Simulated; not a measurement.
**SnPbSe2: a closer look at a trial structure**

This session takes a relaxed cell of SnPbSe2 and sets out to see whether it has a gap, which orbitals make up the states near it and how charge is shared, tighten the relaxation, compute its phonons and get its elastic tensor.

Program: an electronic-structure code. Level of theory: DFT PBE, scalar-relativistic, plane waves, PAW. These are calculated values, not measurements.

1 further run of the same task is left out (it didn't finish).

**1. The structure to begin with**

It takes space group P-3m1 (No. 164, trigonal). Conventional cell: a = 4.246 Å, b = 4.246 Å, c = 7.537 Å, α = 90.00°, β = 90.00°, γ = 120.00°. Sn (site symmetry -3m) is surrounded by 6 Se at 3.06 Å. Pb (site symmetry -3m) has 6 Se at 3.13 Å as nearest neighbours. Around Se (site symmetry 3m) lie 3 Sn at 3.06 Å and 3 Pb at 3.13 Å.

Coordinates:

```
CELL_PARAMETERS angstrom
4.24626 0.00000 0.00000
-2.12313 3.67737 0.00000
0.00000 0.00000 7.53698
ATOMIC_POSITIONS crystal
Sn 0.00000 0.00000 0.50000
Pb 0.00000 0.00000 0.00000
Se 0.33333 0.66667 0.25714
Se 0.66667 0.33333 0.74286
```

It is the end of an earlier relaxation with the same method, from a generated guess; it needn't be the stable form of this composition. At a tolerance of 0.05 Å it has space group P-3m1 (No. 164); it has 29.42 Å³/atom, an uncorrected energy of -0.44 eV/atom over the elements.

**2. Static run: bands, density of states and charges**

Input file input.yaml:

```yaml
crystal:
  lattice:
    - [4.2462607862, 0.0, 0.0]
    - [-2.1231303931, 3.6773697119, 0.0]
    - [0.0, 0.0, 7.5369787]
  atoms:
    - { symbol: Sn, position: [0.0, 0.0, 0.5] }
    - { symbol: Pb, position: [0.0, 0.0, 0.0] }
    - { symbol: Se, position: [0.3333333333, 0.6666666667, 0.257141] }
    - { symbol: Se, position: [0.6666666667, 0.3333333333, 0.742859] }
basis:
  ecutwfc: 420
kpoints:
  mp_grid: { grid: [12, 12, 6] }
  band_path:
    path:
      - [[0.0, 0.0, 0.0], [0.5, 0.0, 0.0], [0.33333333, 0.33333333, 0.0], [0.0, 0.0, 0.0], [0.0, 0.0, 0.5], [0.5, 0.0, 0.5], [0.33333333, 0.33333333, 0.5], [0.0, 0.0, 0.5]]
      - [[0.5, 0.0, 0.5], [0.5, 0.0, 0.0]]
      - [[0.33333333, 0.33333333, 0.5], [0.33333333, 0.33333333, 0.0]]
    npoints: 14
hamiltonian:
  xc: pbe
scf:
  occupations: { method: gaussian, width: 0.1 }
  n_extra_bands: 10
output:
  forces: true
  stress: true
  eigenvalues: true
  populations: true
  dos: { projected: true, de: 0.02, nscf_kmesh: { grid: [15, 15, 8] } }
  bader: true
```

Launch:

```bash
$ dft run input.yaml --threads 1 --pin off --max-ram 3072MiB --backend cpu --events-out ev --progress --plain --runs-dir out
```

What it wrote:

```text
Warning: RAYON_NUM_THREADS=1 ignored (pool sized by the plan → 1); use --threads N
scf.n_extra_bands = 10 over 30 filled bands (N_el = 60.0): the run solves 40 bands
Engine: dft, aarch64-unknown-linux-gnu
Pseudopotentials: kind: paw
Pseudopotential: Sn, paw, valence charge 14, recommended cutoff 420 eV (normal), Sn.paw
Pseudopotential: Pb, paw, valence charge 14, recommended cutoff 420 eV (normal), Pb.paw
Pseudopotential: Se, paw, valence charge 16, recommended cutoff 420 eV (normal), Se.paw
Functional definition: PBE
  parameter kappa = 0.804
  parameter beta = 0.06672455060314922
  exchange = pbe_x(kappa = kappa, mu = beta*pi^2/3)
  correlation = pbe_c(beta = beta)
Crystal: 4 atoms, lattice volume = 117.690 Å³
Basis set: ecut = 420 eV, 2287 PW (Γ), exchange–correlation on 60×60×108 points (8 copies of the dense FFT grid, shifted against one another)
Bands: 40, of which v1, the nominal top of the filled ones, is band 30 counted from 1 (29 counted from 0)
Symmetry: 12 space group operations
Space group: P-3m1 (ITA 164), of the structure as read, at distance tolerance 4.9e-5 Å
k-points: 100 of 864
Non-local potential: Sn, projectors of the file, l = 0: 2, l = 1: 2, l = 2: 2, l = 3: 2
Non-local potential: Pb, projectors of the file, l = 0: 2, l = 1: 2, l = 2: 2, l = 3: 2
Non-local potential: Se, projectors of the file, l = 0: 2, l = 1: 2, l = 2: 3, l = 3: 1
PAW form: soft (Blöchl's): semilocal exchange-correlation on the pseudo side does not see the compensation charge
PAW one-centre angular grid: Sn, 590 points (default); XC on 64 Gauss nodes
PAW one-centre angular grid: Pb, 590 points (default); XC on 64 Gauss nodes
PAW one-centre angular grid: Se, 590 points (default); XC on 64 Gauss nodes
Initial density: superposition of atomic densities (neutral atoms: chi_scale 0, normalization atom), corrected by the library's trained network
Initial wavefunctions: pseudopotential atomic-orbital guess
Functional: x = pbe(κ = 0.804, μ = 0.2195149727645171), c = pbe(β = 0.06672455060314922)
SCF iter   1: F=—  HF=-28870.552335 eV  |F-HF|=—  |Δ(HF+E_count)|=         —  Δρ=1.12e-3  dr2=4.42e-3  ethr=1.77e-3  ⟨swp⟩=9.4  Hψ=18980  notcnv=0  defer=52
preconditioner: auto → Resta (q_TF=auto, 2.439 Å⁻¹)  ε∞=2.6  [insulator: Δε(μ)=0.119 eV  Ē_g=17.141 eV  σ=0.100 eV  W_gap=0.50  n_scr=34 (ndim 8)  ℏωp=21.6 eV  f_vac=0.037  D(μ)=0.28/eV (n_scr^D=0)  ε∞_Penn≈2.6]
SCF iter   2: F=—  HF=-28870.550460 eV  |F-HF|=—  |Δ(HF+E_count)|=   1.87e-3  Δρ=6.73e-4  dr2=4.32e-4  ethr=7.37e-6  ⟨swp⟩=2.1  Hψ=6816  notcnv=0  defer=62
preconditioner: auto → Kerker (q_TF=auto, 2.439 Å⁻¹)  [metal: Δε(μ)=0.114 eV  Ē_g=17.138 eV  σ=0.100 eV  W_gap=0.48  n_scr=34 (ndim 8)  ℏωp=21.6 eV  f_vac=0.039  D(μ)=0.27/eV (n_scr^D=0)]
SCF iter   3: F=—  HF=-28870.550601 eV  |F-HF|=—  |Δ(HF+E_count)|=   1.40e-4  Δρ=4.03e-4  dr2=1.99e-4  ethr=7.21e-7  ⟨swp⟩=2.0  Hψ=4990  notcnv=0  defer=62
SCF iter   4: F=—  HF=-28870.550740 eV  |F-HF|=—  |Δ(HF+E_count)|=   1.40e-4  Δρ=1.11e-4  dr2=3.00e-5  ethr=3.32e-7  ⟨swp⟩=2.6  Hψ=5924  notcnv=0  defer=62
SCF iter   5: F=—  HF=-28870.550733 eV  |F-HF|=—  |Δ(HF+E_count)|=   6.99e-6  Δρ=5.90e-5  dr2=8.63e-6  ethr=5.00e-8  ⟨swp⟩=2.0  Hψ=6700  notcnv=0  defer=62
SCF iter   6: F=—  HF=-28870.550739 eV  |F-HF|=—  |Δ(HF+E_count)|=   5.26e-6  Δρ=2.10e-5  dr2=7.66e-7  ethr=1.44e-8  ⟨swp⟩=2.0  Hψ=4701  notcnv=0  defer=62
SCF iter   7: F=-28870.550739 eV  HF=-28870.550739 eV  |F-HF|=2.66e-8  |Δ(HF+E_count)|=   4.13e-7  Δρ=7.61e-6  dr2=8.70e-8  ethr=1.67e-10  ⟨swp⟩=8.7  Hψ=20395  notcnv=0
SCF 1 converged in 7 iterations: F = -28870.550739 eV  dr2 = 8.70e-8
NSCF: frozen V_eff on 129 k-points
NSCF: frozen V_eff on 192 k-points
SCF converged after 7 iterations
Free energy (F): -28870.550739 eV
Harris-Foulkes:  -28870.550739 eV  (|F-HF|=2.66e-8)
Internal energy: -28870.549368 eV  (E = F + TS)
E sigma→0 (E₀):  -28870.550053 eV
Entropy (-TS):   -0.001372 eV (-0.343 meV/atom)
Fermi energy:    8.663418 eV
--- Per-component energies (eV) ---
  E_band       = -939.460563
  E_kinetic    = 707.338594
  E_local      = -7050.986302  (includes V_loc(G=0)·N_el)
  E_nonlocal   = -874.648120
  E_hartree    = 3472.794943
  E_xc         = -812.555252
  E_vxc        = -425.114690  (∫ρ·V_xc dr)
  E_paw        = -18358.112526  (= ΣΔE_a)
  E_vpaw       = -241.635923  (= ΣTr[D̂ρ^β])
  E_aug_tail   = -0.001051  (compensation charges beyond the density's cutoff)
  E_ewald      = -5954.379653
  E_smearing   = -0.001372  (= −TS)
  E_closure    = 0.000000  (closes the sum)
  Σ components = -28870.550739   (vs F -28870.550739, Δ=0.00e0)
--- Forces (eV/Å), atoms counted from 1 ---
  atom   1  Sn     0.00000000     0.00000000     0.00000000
  atom   2  Pb    -0.00000000     0.00000000     0.00000000
  atom   3  Se     0.00000000     0.00000000     0.00120854
  atom   4  Se     0.00000000    -0.00000000    -0.00120854
  max |Σ_I F_I| component: 1.39e-17 eV/Å
--- Stress (GPa, compression-positive) ---
        0.001015       0.000000       0.000000
        0.000000       0.001015      -0.000000
        0.000000      -0.000000      -0.001109
  P = ⅓ Tr σ = 0.0003 GPa (0.003 kbar)
--- Band table (eV; the first three rows and the last of 100) ---
  k-point 0: bands = ["-38.9823", "-38.9822", "-38.9768", "-38.9768", "-38.9767", "-38.9767", "-38.9560", "-38.9560", "-38.9560", "-38.9560", "-13.1853", "-13.1853", "-13.1825", "-13.1711", "-13.1711", "-8.6994", "-8.6994", "-8.6855", "-8.6598", "-8.6598", "-5.0678", "-4.2556", "-0.2334", "2.4228", "6.0522", "6.6042", "6.6042", "6.9885", "6.9885", "8.4214", "9.0395", "11.1733", "11.1733", "11.4542", "11.4542", "13.4772", "13.5412", "15.3038", "15.3038", "15.6978"]
  k-point 1: bands = ["-38.9823", "-38.9822", "-38.9768", "-38.9768", "-38.9767", "-38.9767", "-38.9560", "-38.9560", "-38.9560", "-38.9560", "-13.1853", "-13.1853", "-13.1824", "-13.1711", "-13.1711", "-8.6994", "-8.6994", "-8.6855", "-8.6598", "-8.6598", "-5.0254", "-4.3275", "-0.1069", "2.2586", "6.1982", "6.6305", "6.6305", "6.9641", "6.9641", "8.0627", "9.4463", "11.1499", "11.1499", "11.4122", "11.4122", "12.6872", "14.1508", "15.5329", "15.5329", "15.8327"]
  k-point 2: bands = ["-38.9822", "-38.9822", "-38.9768", "-38.9768", "-38.9768", "-38.9768", "-38.9560", "-38.9560", "-38.9560", "-38.9560", "-13.1853", "-13.1853", "-13.1823", "-13.1711", "-13.1711", "-8.6994", "-8.6994", "-8.6855", "-8.6599", "-8.6599", "-4.9036", "-4.5053", "0.1948", "1.8907", "6.5604", "6.7022", "6.7022", "6.8965", "6.8965", "7.5437", "10.1032", "11.1048", "11.1048", "11.3337", "11.3337", "11.8121", "14.8033", "16.1508", "16.1508", "16.1926"]
  k-point 99: bands = ["-38.9822", "-38.9822", "-38.9768", "-38.9768", "-38.9768", "-38.9768", "-38.9560", "-38.9560", "-38.9559", "-38.9559", "-13.1819", "-13.1819", "-13.1753", "-13.1753", "-13.1740", "-8.7042", "-8.7042", "-8.6699", "-8.6699", "-8.6600", "-3.9195", "-3.9195", "0.0635", "1.2647", "4.0888", "4.0888", "6.1530", "6.4448", "6.4448", "6.8117", "8.7650", "8.7650", "11.9784", "11.9994", "13.5581", "13.5581", "15.4994", "15.4994", "16.5447", "16.5447"]
--- Löwdin populations: 4 sites ---
  site symbol       q [e]
     0     Sn     13.5891
     1     Pb     13.5617
     2     Se     16.3676
     3     Se     16.3676
  spilling = 0.001901 (of n_electrons = 60.000000)
--- Bader charges: 4 sites ---
  site symbol  charge [e]  shift [e]
     0     Sn      0.8773     0.0000
     1     Pb      0.8480     0.0000
     2     Se     -0.8626     0.0000
     3     Se     -0.8626     0.0000
  estimated error of the sums over rays = 3.7e-4 e
```

It took 1.8 min on 1 thread of Arm Neoverse V1, shared host; peak memory 0.8 GiB.

By site:

```
atom  Löwdin electrons  Bader charge (e)  Bader volume (Å³)
 Sn1             13.59             +0.88               24.9
 Pb2             13.56             +0.85               27.0
 Se3             16.37             -0.86               32.9
 Se4             16.37             -0.86               32.9
```

From bands.tsv, the levels nearest the Fermi level at the path's corners, in eV from the Fermi level:

| point | band 27 | band 28 | band 29 | band 30 | band 31 | band 32 | band 33 | band 34 |
| --- | --- | --- | --- | --- | --- | --- | --- | --- |
| Γ | -2.06 | -1.68 | -1.68 | -0.24 | 0.38 | 2.51 | 2.51 | 2.79 |
| M | -3.27 | -1.84 | -1.72 | -0.90 | -0.18 | 1.25 | 2.13 | 3.51 |
| K | -3.84 | -3.63 | -3.63 | 0.16 | 2.43 | 2.43 | 2.71 | 2.71 |
| Γ | -2.06 | -1.68 | -1.68 | -0.24 | 0.38 | 2.51 | 2.51 | 2.79 |
| A | -1.85 | -1.85 | -1.70 | -1.57 | 1.99 | 2.42 | 2.42 | 2.52 |
| L | -2.99 | -2.77 | -2.65 | -2.60 | 2.09 | 2.10 | 2.44 | 2.72 |
| H | -2.51 | -2.22 | -2.22 | -1.85 | 0.10 | 0.10 | 3.31 | 3.34 |
| A | -1.85 | -1.85 | -1.70 | -1.57 | 1.99 | 2.42 | 2.42 | 2.52 |
| L | -2.99 | -2.77 | -2.65 | -2.60 | 2.09 | 2.10 | 2.44 | 2.72 |
| M | -3.27 | -1.84 | -1.72 | -0.90 | -0.18 | 1.25 | 2.13 | 3.51 |
| H | -2.51 | -2.22 | -2.22 | -1.85 | 0.10 | 0.10 | 3.31 | 3.34 |
| K | -3.84 | -3.63 | -3.63 | 0.16 | 2.43 | 2.43 | 2.71 | 2.71 |

States per cell in windows of 1 eV, from dos.tsv and pdos.tsv (zero at the Fermi level):

```csv
from,to,total,Sn 5s,Sn 5p,Pb 6p,Se 4p
-8,-7,1.56,1.01,0.01,0.05,0.34
-7,-6,0.44,0.27,0.00,0.00,0.07
-6,-5,0.00,0.00,0.00,0.00,0.00
-5,-4,1.78,0.02,0.38,0.32,1.02
-4,-3,3.08,0.05,0.52,0.43,1.96
-3,-2,3.97,0.07,0.36,0.35,3.05
-2,-1,2.24,0.18,0.10,0.15,1.65
-1,0,0.93,0.16,0.03,0.07,0.60
0,1,1.23,0.02,0.43,0.46,0.15
1,2,2.34,0.02,0.84,0.88,0.35
2,3,3.62,0.01,1.18,1.25,0.79
3,4,3.19,0.01,1.04,0.93,0.87
4,5,1.92,0.01,0.52,0.51,0.48
5,6,1.56,0.00,0.06,0.09,0.05
```

A further 46 or so states lie below the table's range.

**3. Relaxing to 0.001 eV/Å, on the response runs' mesh and smearing**

Input file input.yaml:

```yaml
crystal:
  lattice:
    - [4.2462607862, 0.0, 0.0]
    - [-2.1231303931, 3.6773697119, 0.0]
    - [0.0, 0.0, 7.5369787]
  atoms:
    - { symbol: Sn, position: [0.0, 0.0, 0.5] }
    - { symbol: Pb, position: [0.0, 0.0, 0.0] }
    - { symbol: Se, position: [0.3333333333, 0.6666666667, 0.257141] }
    - { symbol: Se, position: [0.6666666667, 0.3333333333, 0.742859] }
basis:
  ecutwfc: 420
kpoints:
  mp_grid: { grid: [12, 12, 6] }
hamiltonian:
  xc: pbe
scf:
  occupations: { method: fermi_dirac, width: 0.15 }
output:
  forces: true
  stress: true
  eigenvalues: true
relax:
  adjacent_minimum: "off"
  f_tol: 0.001
  max_steps: 60
  cell: { stress_tol: 0.01 }
```

Launch:

```bash
$ dft run input.yaml --threads 1 --pin off --max-ram 3072MiB --backend cpu --events-out ev --progress --plain --runs-dir out
```

What it wrote, cut to the lines that bear on the results:

```text
Warning: RAYON_NUM_THREADS=1 ignored (pool sized by the plan → 1); use --threads N
band count auto-derived: 37 (N_el = 60.0; filled up to band 30; 36 by the electrons, moments and atoms)
[...]
[... 5 set-up lines as earlier in the session ...]
[...]
Crystal: 4 atoms, lattice volume = 117.690 Å³
Basis set: ecut = 420 eV, 2287 PW (Γ), exchange–correlation on 60×60×108 points (8 copies of the dense FFT grid, shifted against one another)
Bands: 37, of which v1, the nominal top of the filled ones, is band 30 counted from 1 (29 counted from 0)
[... 1 set-up line as earlier in the session ...]
[...]
        0.001977      -0.000000       0.000000
       -0.000000       0.001977       0.000000
        0.000000       0.000000       0.007914
  P = ⅓ Tr σ = 0.0040 GPa (0.040 kbar)
--- Band table (eV; the first three rows and the last of 100) ---
[...]
--- Relaxed structure (3 steps of the walk, 3 accepted, 1 SCFs on fresh bases) ---
  F+E_penalty+E_count = -28870.56446481 eV   max|allowed force component| = 4.815e-4 eV/Å   (the final SCF, on the basis selected at the relaxed cell)
  cell:  # Å, volume = 117.4632 Å³
    - [4.241017102851426, 6.675135071844519e-34, -2.189262926208284e-19]
    - [-2.120508551425713, 3.672828548953616, 1.4665280827426013e-20]
    - [-3.8858725062890025e-19, -1.9429362531444488e-19, 7.541035947991161]
  atoms:
    - { symbol: Sn, position: [0.0, -6.018531076210112e-36, 0.5] }
    - { symbol: Pb, position: [-2.7107732005304167e-36, -8.728747697680404e-36, 1.4385103310501654e-20] }
    - { symbol: Se, position: [0.33333333333333337, 0.6666666666666669, 0.25743560043478314] }
    - { symbol: Se, position: [0.6666666666666666, 0.33333333333333337, 0.7425643995652169] }
```

Run time: 2.1 min. Hardware: 1 thread of Arm Neoverse V1, shared host; peak memory 0.62 GiB.

Step by step:

```csv
step,energy from step 1 (eV/cell),largest force component (eV/Å),pressure (GPa),volume (Å³)
1,0.0000,0.0112,-0.07,117.69
2,-0.0001,0.0050,0.02,117.43
3,-0.0001,0.0005,0.00,117.46
4,-0.0001,0.0005,0.00,117.46
```

Step 1 is the start. Step 4 repeats the geometry before it on a plane-wave basis chosen anew for that cell, so its energy need not be comparable with the rows above.

|  | before | after | change |
| --- | --- | --- | --- |
| a (Å) | 4.246 | 4.241 | -0.1 % |
| b (Å) | 4.246 | 4.241 | -0.1 % |
| c (Å) | 7.537 | 7.541 | +0.1 % |
| volume (Å³/atom) | 29.42 | 29.37 | -0.2 % |
| shortest distance (Å) | 3.060 | 3.056 | -0.1 % |
| space group (0.01 Å) | P-3m1 | P-3m1 | same |

Forces and stress were held to the start's 12 operations: a distortion of lower symmetry was not tested.

**4. Phonon dispersion**

Input file input.yaml:

```yaml
crystal:
  lattice:
    - [4.2410171029, 0.0, 0.0]
    - [-2.1205085514, 3.672828549, 0.0]
    - [0.0, 0.0, 7.541035948]
  atoms:
    - { symbol: Sn, position: [0.0, 0.0, 0.5] }
    - { symbol: Pb, position: [0.0, 0.0, 0.0] }
    - { symbol: Se, position: [0.3333333333, 0.6666666667, 0.2574356004] }
    - { symbol: Se, position: [0.6666666667, 0.3333333333, 0.7425643996] }
basis:
  ecutwfc: 420
kpoints:
  mp_grid: { grid: [12, 12, 6] }
hamiltonian:
  xc: pbe
scf:
  occupations: { method: fermi_dirac, width: 0.15 }
output:
  eigenvalues: true
phonons:
  method: dfpt
  eigenvectors: true
  qmesh: [2, 2, 1]
  temperatures: { t_max: 1000, t_step: 100 }
  qpath:
    path:
      - [[0.0, 0.0, 0.0], [0.5, 0.0, 0.0], [0.33333333, 0.33333333, 0.0], [0.0, 0.0, 0.0], [0.0, 0.0, 0.5], [0.5, 0.0, 0.5], [0.33333333, 0.33333333, 0.5], [0.0, 0.0, 0.5]]
      - [[0.5, 0.0, 0.5], [0.5, 0.0, 0.0]]
      - [[0.33333333, 0.33333333, 0.5], [0.33333333, 0.33333333, 0.0]]
    npoints: 8
```

Launch:

```bash
$ dft run input.yaml --threads 1 --pin off --max-ram 3072MiB --backend cpu --events-out ev --progress --plain --runs-dir out
```

What it wrote:

```text
Warning: RAYON_NUM_THREADS=1 ignored (pool sized by the plan → 1); use --threads N
band count auto-derived: 37 (N_el = 60.0; filled up to band 30; 36 by the electrons, moments and atoms)
[... 10 set-up lines as earlier in the session ...]
Crystal: 4 atoms, lattice volume = 117.463 Å³
Basis set: ecut = 420 eV, 2287 PW (Γ), exchange–correlation on 60×60×108 points (8 copies of the dense FFT grid, shifted against one another)
Bands: 37, of which v1, the nominal top of the filled ones, is band 30 counted from 1 (29 counted from 0)
[... 1 set-up line as earlier in the session ...]
k-points: 100 of 864
[... 10 set-up lines as earlier in the session ...]
SCF iter   1: F=—  HF=-28870.566141 eV  |F-HF|=—  |Δ(HF+E_count)|=         —  Δρ=1.00e-3  dr2=4.13e-3  ethr=1.77e-3  ⟨swp⟩=7.8  Hψ=15632  notcnv=0
preconditioner: auto → LDOS  [metal: Δε(μ)=0.048 eV  Ē_g=15.738 eV  σ=0.150 eV  W_gap=0.08  n_scr=34 (ndim 8)  ℏωp=21.7 eV  f_vac=0.037  D(μ)=0.45/eV (n_scr^D=2)  β→1.0]
SCF iter   2: F=—  HF=-28870.566662 eV  |F-HF|=—  |Δ(HF+E_count)|=   5.22e-4  Δρ=1.14e-3  dr2=1.07e-2  ethr=6.88e-6  ⟨swp⟩=2.0  Hψ=7516  notcnv=0
SCF iter   3: F=—  HF=-28870.564480 eV  |F-HF|=—  |Δ(HF+E_count)|=   2.18e-3  Δρ=2.05e-4  dr2=1.05e-4  ethr=6.88e-6  ⟨swp⟩=2.0  Hψ=4409  notcnv=0
SCF iter   4: F=—  HF=-28870.564475 eV  |F-HF|=—  |Δ(HF+E_count)|=   5.11e-6  Δρ=1.30e-4  dr2=2.43e-5  ethr=1.74e-7  ⟨swp⟩=2.0  Hψ=6707  notcnv=0
SCF iter   5: F=—  HF=-28870.564466 eV  |F-HF|=—  |Δ(HF+E_count)|=   8.99e-6  Δρ=2.73e-5  dr2=9.33e-7  ethr=4.06e-8  ⟨swp⟩=2.0  Hψ=6697  notcnv=0
SCF iter   6: F=—  HF=-28870.564465 eV  |F-HF|=—  |Δ(HF+E_count)|=   1.39e-6  Δρ=5.76e-6  dr2=6.87e-8  ethr=1.55e-9  ⟨swp⟩=2.0  Hψ=5704  notcnv=0
SCF iter   7: F=—  HF=-28870.564465 eV  |F-HF|=—  |Δ(HF+E_count)|=   2.75e-8  Δρ=1.60e-6  dr2=2.00e-9  ethr=1.15e-10  ⟨swp⟩=2.0  Hψ=6709  notcnv=0
SCF iter   8: F=—  HF=-28870.564465 eV  |F-HF|=—  |Δ(HF+E_count)|=  1.46e-10  Δρ=2.77e-7  dr2=8.74e-11  ethr=3.34e-12  ⟨swp⟩=2.0  Hψ=6792  notcnv=0
SCF iter   9: F=-28870.564465 eV  HF=-28870.564465 eV  |F-HF|=0.00e0  |Δ(HF+E_count)|=  5.82e-11  Δρ=6.47e-8  dr2=5.03e-12  ethr=1.00e-12  ⟨swp⟩=6.1  Hψ=17072  notcnv=0
SCF 1 converged in 9 iterations: F = -28870.564465 eV  dr2 = 5.03e-12
phonons: the bands overlap, so this run is a metal and interpolates without the dipole-dipole term. If the crystal is really an insulator or semiconductor, its LO-TO splitting is missing
NSCF: frozen V_eff on 100 k-points
WARN: eigensolver did not converge in 5 slots of this pass, the one above among them; of largest residual over every band (k=7): 1 band(s) unlocked (lowest unlocked band 36, counted from 0; max residual 1.43e-3 eV among the unlocked bands, 1.43e-3 eV over every band); of lowest unlocked band (k=3): band 36
NSCF: frozen V_eff on 242 k-points
DFPT response loops at q = (0, 0, 0) (fractional): preconditioner auto → Kerker (q_TF=auto, 2.439 Å⁻¹) (partly filled bands, converged f_vac=0.040); β = 1.00, the filter's whole step (`scf.mixing.beta` (0.50) is not read by the response loops under this deck's `scf.mixing.preconditioner`; to damp them name `kerker` or `kerker_dos`, under which they read `scf.mixing.beta`, and type it under 1.00, their step now; both keys bind the ground state too); Broyden in place of MSR1
NSCF: frozen V_eff on 484 k-points
DFPT response loops at q = (0, -0.5, 0) (fractional): mixed as the last ones told, above
phonons.qmesh, q = [0.0000, -0.5000, 0.0000]: its response loops start from zero, take more passes and end by a threshold: the memory limit or budget leaves too little room for the subspace of the ground state's own states beside the solves, or none could be made (phonons.method)
```

Run time: 44 min. Hardware: 1 thread of Arm Neoverse V1, shared host.

Time ran out before the run ended; nothing from it is used below.

(Part 1 of 2 ends here.)
